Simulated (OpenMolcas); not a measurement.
# Os³⁺ among point charges: CASSCF and CASPT2 levels and susceptibility

Aim: the splitting of the states of Os³⁺ in the field of 6 point charges, its lowest levels with spin-orbit coupling and its magnetic susceptibility.

Method: state-averaged CASSCF and CASPT2, spin-orbit coupling by RASSI with atomic mean-field integrals. Code: OpenMolcas 26.06.

### Step 1. The system

| Quantity | Value |
| --- | --- |
| Species | Os³⁺ (osmium, Z = 76, 73 electrons) |
| Basis | ANO-RCC-VDZP [7s6p4d2f1g], 68 functions |
| Scalar Hamiltonian | DKH2, point nucleus |
| Inactive shells | 1s 2s 2p 3s 3p 3d 4s 4p 4d 4f 5s 5p |
| Active space | 5 electrons in 5 orbitals (5d) |
| Some configurations of this space | 5d⁵ |
| Orbitals | optimised for each spin and parity, averaged over all roots |

Outer shells as boxes (Hund's rule):

5d5
```
5d [↑ ][↑ ][↑ ][↑ ][↑ ]
```

The ion sits among 6 point charges of -1.2 e arranged as a tetragonal octahedron (D4h), 1.81 Å from the ion, with the axial distance 1.828 Å.

Each step is its own input file, run in one work folder so that later steps find the files of earlier ones. Labels, J, g values, rates, χT and fits are worked out afterwards by a script from the matrices that RASSI stores. The input lists half of the charges; inversion (Group=XYZ) makes the rest.

### Step 2. One- and two-electron integrals

File a.inp:

```
&GATEWAY
Coord
1

Os 0.0 0.0 0.0
Basis=ANO-RCC-VDZP
Group=XYZ
NoMove
AngMom=0.0 0.0 0.0
AMFI
XField
3 Angstrom 0
1.810000 0.000000 0.000000 -1.200000
0.000000 1.810000 0.000000 -1.200000
0.000000 0.000000 1.828100 -1.200000
&SEWARD
```

On the command line:

```console
$ OMP_NUM_THREADS=1 MOLCAS_MEM=1689 MOLCAS_PROJECT=a pymolcas a.inp > a.log
```

Standard output:

```text
Basis set label: OS.ANO-RCC...7S6P4D2F1G.

      Electronic valence basis set:
      ------------------
      Associated Effective Charge  76.000000 au
      Associated Actual Charge     76.000000 au
      Nuclear Model: Point charge

      Shell  nPrim  nBasis  Cartesian Spherical Contaminant
         s      24       7        X
         p      21       6        X
         d      15       4                 X
         f      11       2                 X
         g       4       1                 X
                  Relativistic Douglas-Kroll-Hess integrals:
                    - DKH order of Hamiltonian: 2
                    - DKH order of Properties : 0
                  Atomic mean-field integrals
```

### Step 3. CASSCF: sextets of even parity, 1 root

File a.inp:

```
&RASSCF
FileOrb=start.orb
Symmetry=1
Spin=6
nActEl=5 0 0
Inactive=15 19
Ras2=5 0
CIRoot=1 1 1
SDav=1
CIMx=300
Iter=120 100
PrWF=0.3
OrbListing=Nothing
MaxOrb=0
>>> COPY $Project.JobIph JOB001
```

start.orb holds the contracted functions of the basis, ordered by shell, or the orbitals of the step before.

Standard output, shortened:

```text
[...]
      Number of active orbitals                  5
[...]
      Spin quantum number                      2.5
[...]
      Active orbitals                            5   0
[...]
      Number of CSFs                             1
      Number of root(s) required                 1
[...]
      Convergence after 11 iterations
[...]
      Natural orbitals and occupation numbers for root  1
      sym 1:   1.000000   1.000000   1.000000   1.000000   1.000000
::    RASSCF root number  1 Total energy: -17242.14221479
```

### Step 4. CASSCF: quartets of even parity, 24 roots

File a.inp:

```
&RASSCF
FileOrb=start.orb
Symmetry=1
Spin=4
nActEl=5 0 0
Inactive=15 19
Ras2=5 0
CIRoot=24 24 1
SDav=24
CIMx=300
Iter=120 100
PrWF=0.3
OrbListing=Nothing
MaxOrb=0
>>> COPY $Project.JobIph JOB002
```

Standard output, shortened:

```text
[...]
      Number of active orbitals                  5
[...]
      Spin quantum number                      1.5
[...]
      Active orbitals                            5   0
[...]
      Number of CSFs                            24
      Number of root(s) required                24
[...]
      Convergence after  7 iterations
[...]
      Natural orbitals and occupation numbers for root  1
      sym 1:   1.964727   1.000000   0.035273   1.000000   1.000000
      Natural orbitals and occupation numbers for root  2
      sym 1:   1.010374   1.098308   0.134040   1.863015   0.894262
      Natural orbitals and occupation numbers for root  3
      sym 1:   1.010374   1.863015   0.894262   1.098308   0.134040
::    RASSCF root number  1 Total energy: -17242.08107957
::    RASSCF root number  2 Total energy: -17242.07969621
::    RASSCF root number  3 Total energy: -17242.07969621
[...]
::    RASSCF root number 21 Total energy: -17241.94088879
::    RASSCF root number 22 Total energy: -17241.91814281
::    RASSCF root number 23 Total energy: -17241.91526008
::    RASSCF root number 24 Total energy: -17241.91526008
```

### Step 5. CASSCF: doublets of even parity, 75 roots

File a.inp:

```
&RASSCF
FileOrb=start.orb
Symmetry=1
Spin=2
nActEl=5 0 0
Inactive=15 19
Ras2=5 0
CIRoot=75 75 1
SDav=75
CIMx=300
Iter=120 100
PrWF=0.3
OrbListing=Nothing
MaxOrb=0
>>> COPY $Project.JobIph JOB003
```

Standard output, shortened:

```text
[...]
      Number of active orbitals                  5
[...]
      Spin quantum number                      0.5
[...]
      Active orbitals                            5   0
[...]
      Number of CSFs                            75
      Number of root(s) required                75
[...]
      Convergence after  7 iterations
[...]
      Natural orbitals and occupation numbers for root  1
      sym 1:   1.048435   1.921186   0.085637   1.921186   0.023555
      Natural orbitals and occupation numbers for root  2
      sym 1:   1.916675   1.916074   0.092336   1.052474   0.022442
      Natural orbitals and occupation numbers for root  3
      sym 1:   1.916675   1.052474   0.022442   1.916074   0.092336
::    RASSCF root number  1 Total energy: -17242.07341274
::    RASSCF root number  2 Total energy: -17242.07235149
::    RASSCF root number  3 Total energy: -17242.07235149
[...]
::    RASSCF root number 27 Total energy: -17241.95090278
::    RASSCF root number 28 Total energy: -17241.94866860
::    RASSCF root number 29 Total energy: -17241.94857184
::    RASSCF root number 30 Total energy: -17241.94857184
```

### Step 6. RASSI: spin-orbit coupling between the states

File a.inp:

```
&RASSI
NrOfJobIphs=3 1 24 75
1
1 2 3 4 5 6 7 8 9 10 11 12 13 14 15 16 17 18 19 20 21 22 23 24
1 2 3 4 5 6 7 8 9 10 11 12 13 14 15 16 17 18 19 20 21 22 23 24 25 26 27
28 29 30 31 32 33 34 35 36 37 38 39 40 41 42 43 44 45 46 47 48 49 50 51
52 53 54 55 56 57 58 59 60 61 62 63 64 65 66 67 68 69 70 71 72 73 74 75
IphNames
JOB001
JOB002
JOB003
EJob
SpinOrbit
DIPRint=1.0
SOCoupling=1000.0
Subsets=2
Property=9
'ANGMOM' 1 'ANGMOM' 2 'ANGMOM' 3 'MLTPL  1' 1 'MLTPL  1' 2 'MLTPL  1' 3
'AMFI' 1 'AMFI' 2 'AMFI' 3
SOProperty=3
'ANGMOM' 1 'ANGMOM' 2 'ANGMOM' 3
```

On the command line:

```console
$ OMP_NUM_THREADS=1 MOLCAS_MEM=1689 MOLCAS_PROJECT=a pymolcas a.inp > a.log
```

Standard output, shortened:

```text
SPIN-FREE ENERGIES:
  (Shifted by EMIN (a.u.) =     -17242.1422147909)
 SF State       Relative EMIN(au)   Rel lowest level(eV)    D:o, cm**(-1)      L_eff
     1             0.0000000000        0.0000000000              0.0000         0.0
     2             0.0611352218        1.6635741332          13417.6303         3.1
     3             0.0625185764        1.7012171292          13721.2415         3.1
     4             0.0625185764        1.7012171292          13721.2415         3.1
    26             0.0688020557        1.8721993132          15100.3058         4.6
    27             0.0698633044        1.9010773611          15333.2230         4.6
    28             0.0698633044        1.9010773611          15333.2230         4.6
     5             0.0840457025        2.2870000733          18445.8996         3.4
     6             0.0840457025        2.2870000733          18445.8996         3.4
     7             0.0870482960        2.3687048033          19104.8927         3.5
[...]
Eigenvalues of complex Hamiltonian:
   -----------------------------------
  (Shifted by EMIN (a.u.) =     -17242.1422147909)
 SO State       Relative EMIN(au)   Rel lowest level(eV)    D:o, cm**(-1)     J-value
     1            -0.0184166297        0.0000000000              0.0000         2.1
     2            -0.0184166297        0.0000000000              0.0000         2.1
     3            -0.0162423021        0.0591664682            477.2097         2.5
     4            -0.0162423021        0.0591664682            477.2097         2.5
     5            -0.0160312205        0.0649102928            523.5368         1.5
     6            -0.0160312205        0.0649102928            523.5368         1.5
     7             0.0188137072        1.0130890791           8171.1145         2.8
     8             0.0188137072        1.0130890791           8171.1145         2.8
     9             0.0449273533        1.7236775881          13902.3973         2.6
    10             0.0449273533        1.7236775881          13902.3973         2.6
    11             0.0458730057        1.7494101014          14109.9440         3.3
[...]
```

These steps took 25 s in all on 1 thread of Arm Neoverse V1, shared host.

Spin-free states, with their symmetry labels:

```
state  degeneracy  E (cm-1)  free-ion L (%)
  6A1           1         0         S (100)
  4A2           1     13418          G (59)
   4E           2     13721          G (59)
  2B2           1     15100          I (32)
   2E           2     15333          I (33)
   4E           2     18446          G (56)
  4B2           1     19105          G (59)
  4A1           1     24365          G (99)
  4B1           1     24391          G (99)
  4A1           1     24578         G (100)
  2B1           1     24721          I (56)
  2A2           1     25270          I (61)
   2E           2     25428          I (61)
  2B2           1     26404          I (52)
   2E           2     26655          I (52)
   4E           2     26909          D (61)
  4B2           1     27073          D (63)
  2B1           1     28119          I (38)
  2A1           1     28270          I (39)
  4A1           1     30193          D (99)
  4B1           1     30469          D (99)
   2E           2     32835          F (42)
  2A2           1     33512          F (42)
  2A1           1     34497          I (90)
```

With spin-orbit coupling:

| E (cm-1) | Degeneracy | Label | 2S+1 | g |
| --- | --- | --- | --- | --- |
| 0.0 | 2 | E3/2 | 6 | 3.01 3.01 3.24 |
| 477.2 | 2 | E1/2 | 6 | 1.92 5.74 5.74 |
| 523.5 | 2 | E3/2 | 6 | 3.11 3.11 7.17 |
| 8171 | 2 | E3/2 | 2 | 2.35 2.43 2.43 |
| 13902 | 2 | E3/2 | 4 | 0.16 0.16 2.34 |
| 14110 | 2 | E1/2 | 4 | 0.73 1.73 1.73 |
| 14516 | 2 | E1/2 | 4 | 2.88 2.88 3.04 |
| 14889 | 2 | E3/2 | 4 | 2.17 2.83 2.83 |
| 16686 | 2 | E1/2 | 4 | 2.22 2.22 2.35 |
| 17824 | 2 | E1/2 | 4 | 0.63 0.63 3.86 |
| 17834 | 2 | E3/2 | 4 | 0.74 2.68 2.68 |
| 18327 | 2 | E3/2 | 4 | 1.77 1.77 1.95 |
| 20658 | 2 | E1/2 | 4 | 2.15 3.38 3.38 |
| 20917 | 2 | E1/2 | 4 | 0.31 0.31 1.00 |
| 20924 | 2 | E3/2 | 4 | 1.31 1.51 1.51 |
| 21164 | 2 | E3/2 | 2 | 0.04 0.04 1.35 |
| 21373 | 2 | E1/2 | 4 | 0.39 1.02 1.02 |
| 22003 | 2 | E3/2 | 2 | 2.50 2.50 3.29 |
| 23716 | 2 | E1/2 | 4 | 0.35 0.35 2.63 |
| 23750 | 2 | E3/2 | 4 | 0.34 0.46 0.46 |
| 23805 | 2 | E3/2 | 4 | 0.54 0.54 0.55 |
| 24966 | 2 | E1/2 | 4 | 0.48 0.48 0.85 |
| 25986 | 2 | E1/2 | 4 | 1.10 1.10 3.03 |
| 26075 | 2 | E3/2 | 4 | 0.20 2.24 2.24 |

The table of states holds 24 of 75 computed; the rest, higher up, is left out. Principal g values are given for doublets only; a zero marks a field direction without first-order Zeeman splitting.

Powder χT (cm³ K/mol): 0.91 at 2 K, 0.94 at 5 K, 0.98 at 10 K, 1.06 at 20 K, 1.30 at 50 K, 1.70 at 100 K, 2.10 at 150 K, 2.46 at 200 K, 2.76 at 250 K, 3.00 at 300 K.

(Part 1 of 2 ends here.)
